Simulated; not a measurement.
# LiHF2: the cost of one run

Computed with an electronic-structure code (DFT PBE, scalar-relativistic, plane waves, PAW, unless a step's input says otherwise).

## 1. The starting structure

It takes space group Cmcm (No. 63, orthorhombic). The conventional cell has a = 3.241 Å, b = 7.668 Å, c = 5.191 Å, α = 90.00°, β = 90.00°, γ = 90.00°. Li (site symmetry m2m) has 3 H at 2.22 to 2.29 Å and 6 F at 2.28 to 2.38 Å in its first shell of neighbours. H (site symmetry m2m) has 6 F at 1.98 to 1.99 Å and 3 Li at 2.22 to 2.29 Å in its first shell of neighbours. F (site symmetry m) has 3 H at 1.98 to 1.99 Å and 4 F at 2.08 to 2.44 Å and 3 Li at 2.28 to 2.38 Å in its first shell of neighbours.

As a file:

```cif
data_structure
_symmetry_space_group_name_H-M 'Cmcm'
_symmetry_Int_Tables_number 63
_cell_length_a 3.2408
_cell_length_b 7.6680
_cell_length_c 5.1915
_cell_angle_alpha 90.000
_cell_angle_beta 90.000
_cell_angle_gamma 90.000
_cell_volume 129.01
loop_
_atom_site_label
_atom_site_type_symbol
_atom_site_symmetry_multiplicity
_atom_site_Wyckoff_symbol
_atom_site_fract_x
_atom_site_fract_y
_atom_site_fract_z
_atom_site_occupancy
Li1 Li 4 c 0.50000 0.41500 0.25000 1
H1 H 4 c 0.00000 0.20400 0.25000 1
F1 F 8 f 0.00000 0.36400 0.95000 1
```

(A quick probe on a coarse mesh, which set the mesh and smearing, is not shown.)

## 3. Rough relaxation on the coarse mesh

input.yaml reads:

```yaml
crystal:
  lattice:
    - [1.6203761628, -3.8339938339, 0.0]
    - [1.6203761628, 3.8339938339, 0.0]
    - [0.0, 0.0, 5.1914652687]
  atoms:
    - { symbol: Li, position: [0.085, 0.915, 0.75] }
    - { symbol: Li, position: [0.915, 0.085, 0.25] }
    - { symbol: H, position: [0.796, 0.204, 0.75] }
    - { symbol: H, position: [0.204, 0.796, 0.25] }
    - { symbol: F, position: [0.636, 0.364, 0.45] }
    - { symbol: F, position: [0.364, 0.636, 0.95] }
    - { symbol: F, position: [0.364, 0.636, 0.55] }
    - { symbol: F, position: [0.636, 0.364, 0.05] }
basis:
  ecutwfc: 420
kpoints:
  mp_grid: { grid: [6, 6, 4] }
hamiltonian:
  xc: pbe
scf:
  occupations: { method: gaussian, width: 0.1 }
  lower_state_search: "off"
output:
  forces: true
  stress: true
  eigenvalues: true
relax:
  adjacent_minimum: "off"
  f_tol: 0.04
  max_steps: 70
  cell: { stress_tol: 0.4 }
```

Started as:

```console
$ dft run input.yaml --threads 1 --pin off --max-ram 2560MiB --backend cpu --events-out ev --progress --plain --runs-dir out
```

What time and memory should one allow on 1 thread of Arm Neoverse V1, shared host?

About 3.2 min, with a peak of 0.4 GiB.
